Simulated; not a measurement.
**UB3LYP/6-31G(d) (spherical functions) run of C2H3Ge (SMILES [C]#[C][GeH3])**

Aim: the vertical doublet–quartet gap of C2H3Ge at UB3LYP/6-31G* (spherical functions), from 2 runs. 

The results are computed with an electronic-structure code.

55 further runs of the same task are left out: 6 that didn't finish, 49 set aside as unsound or not needed. Runs told in other sessions of the task aren't counted.

## Step 1: The structure to begin with

The species is C2H3Ge (6 atoms), meant as a doublet with charge 0. As SMILES, `[C]#[C][GeH3]`. The coordinates come from a PBE0-D4/def2-TZVP relaxation.

Bond lengths: C1–C2 1.211 Å, C2–Ge3 1.905 Å, Ge3–H4 1.532 Å, Ge3–H5 1.532 Å, Ge3–H6 1.532 Å. Angles: C1–C2–Ge3 180.0°, C2–Ge3–H4 108.1°, C2–Ge3–H5 108.1°, C2–Ge3–H6 108.1°, H4–Ge3–H5 110.8°, H4–Ge3–H6 110.8°, H5–Ge3–H6 110.8°.

## Step 2: The energy at UB3LYP/6-31G(d) (spherical functions)

The input, run.yaml:

```yaml
crystal:
  periodic: [false, false, false]
  atoms:
    - {symbol: C, position_ang: [1.063000, -1.993700, 1.127200]}
    - {symbol: C, position_ang: [0.554800, -1.039400, 0.581600]}
    - {symbol: Ge, position_ang: [-0.244200, 0.461100, -0.277700]}
    - {symbol: H, position_ang: [-1.482100, -0.028100, -1.035900]}
    - {symbol: H, position_ang: [0.783700, 1.059700, -1.242900]}
    - {symbol: H, position_ang: [-0.633000, 1.476400, 0.801400]}
basis:
  gaussian: {orbitals: 6-31G_st_-spherical.json}
magnetization: {spin_polarized: true, initial_magnetization: 1}
hamiltonian: {xc: {name: B3LYP}}
accuracy: high
output: {orbitals: {seedname: orbitals}}
```

The basis set 6-31G* is read from a file made from the Basis Set Exchange's data (not shown).

The run is started by

```
$ dft run run.yaml --threads 1 --pin off --max-ram 3480MiB --events-out events.jsonl --progress --plain --runs-dir runs
```

Standard output:

```text
Warning: RAYON_NUM_THREADS=1 ignored (pool sized by the plan → 1); use --threads N
Functional definition: B3LYP
  name "B3LYP"
  parameter a0 = 0.2
  parameter ax = 0.72
  parameter ac = 0.81
  exchange = (1 - a0 - ax)*slater_x + ax*b88_x + a0*exact_x
  correlation = (1 - ac)*vwn_rpa_c + ac*lyp_c
1397 factors; integrals over basis functions are off by at most 4.2e-9 eV
mean field evaluation 1: about -58625.5293 eV, gradient 2.7e1 eV
mean field evaluation 2: about -58621.5680 eV, gradient 3.8e1 eV
mean field evaluation 4: about -58628.8842 eV, gradient 1.7e0 eV
mean field evaluation 8: about -58629.0097 eV, gradient 2.6e-1 eV
mean field evaluation 16: about -58629.0119 eV, gradient 4.2e-4 eV
mean field evaluation 32: about -58629.0119 eV, gradient 5.4e-8 eV
mean field -58629.01193621 eV, -2154.5764484839 hartree, gradient 5.4e-8 eV, S^2 0.772993; 4 other end points of the search recorded, 0 dependent functions left out
reference -58629.01197397 eV, -2154.5764498719 hartree; 24, 23 occupied and 42, 43 virtual orbitals, 1397 factors
Total energy: -58629.01197397 eV, -2154.5764498719 hartree
```

It took 14 s on 1 thread of Arm Neoverse V1, shared host; peak memory 0.27 GiB.

## Step 3: The quartet

The input, in.yaml:

```yaml
crystal:
  periodic: [false, false, false]
  atoms:
    - {symbol: C, position_ang: [1.063000, -1.993700, 1.127200]}
    - {symbol: C, position_ang: [0.554800, -1.039400, 0.581600]}
    - {symbol: Ge, position_ang: [-0.244200, 0.461100, -0.277700]}
    - {symbol: H, position_ang: [-1.482100, -0.028100, -1.035900]}
    - {symbol: H, position_ang: [0.783700, 1.059700, -1.242900]}
    - {symbol: H, position_ang: [-0.633000, 1.476400, 0.801400]}
basis:
  gaussian:
    orbitals: 6-31G_st_-spherical.json
magnetization:
  spin_polarized: true
  initial_magnetization: 3
hamiltonian:
  xc: {name: B3LYP}
accuracy: high
output:
  orbitals: {seedname: orbitals}
```

The basis set 6-31G* is read from a file made from the Basis Set Exchange's data (not shown).

The run is started by

```
$ dft run in.yaml --threads 1 --pin off --max-ram 3480MiB --events-out events.jsonl --progress --plain --runs-dir runs
```

Standard output (excerpt; [...] marks lines left out):

```text
Warning: RAYON_NUM_THREADS=1 ignored (pool sized by the plan → 1); use --threads N
Functional definition: B3LYP
  name "B3LYP"
[...]
1397 factors; integrals over basis functions are off by at most 4.2e-9 eV
[...]
mean field -58623.84986577 eV, -2154.3867458944 hartree, gradient 2.0e-8 eV, S^2 3.761738; 6 other end points of the search recorded, 0 dependent functions left out
reference -58623.84990427 eV, -2154.3867473091 hartree; 25, 22 occupied and 41, 44 virtual orbitals, 1397 factors
Total energy: -58623.84990427 eV, -2154.3867473091 hartree
```

It took 100 s on 1 thread of Arm Neoverse V1, shared host; peak memory 0.35 GiB.

## Step 4: Outcome

Level: UB3LYP/6-31G* (spherical functions).

```
                                        quantity           value
                           doublet: total energy  -2154.57645 Eh
     doublet: HOMO energy (highest over α and β)        -7.66 eV
      doublet: LUMO energy (lowest over α and β)        -4.85 eV
                                   doublet: ⟨S²⟩           0.773
                           quartet: total energy  -2154.38675 Eh
     quartet: HOMO energy (highest over α and β)        -2.68 eV
                                   quartet: ⟨S²⟩           3.762
vertical energy of the quartet above the doublet        5.162 eV
```

**Reading.** At this shape the quartet lies 5.16 eV (498 kJ/mol) above the doublet.
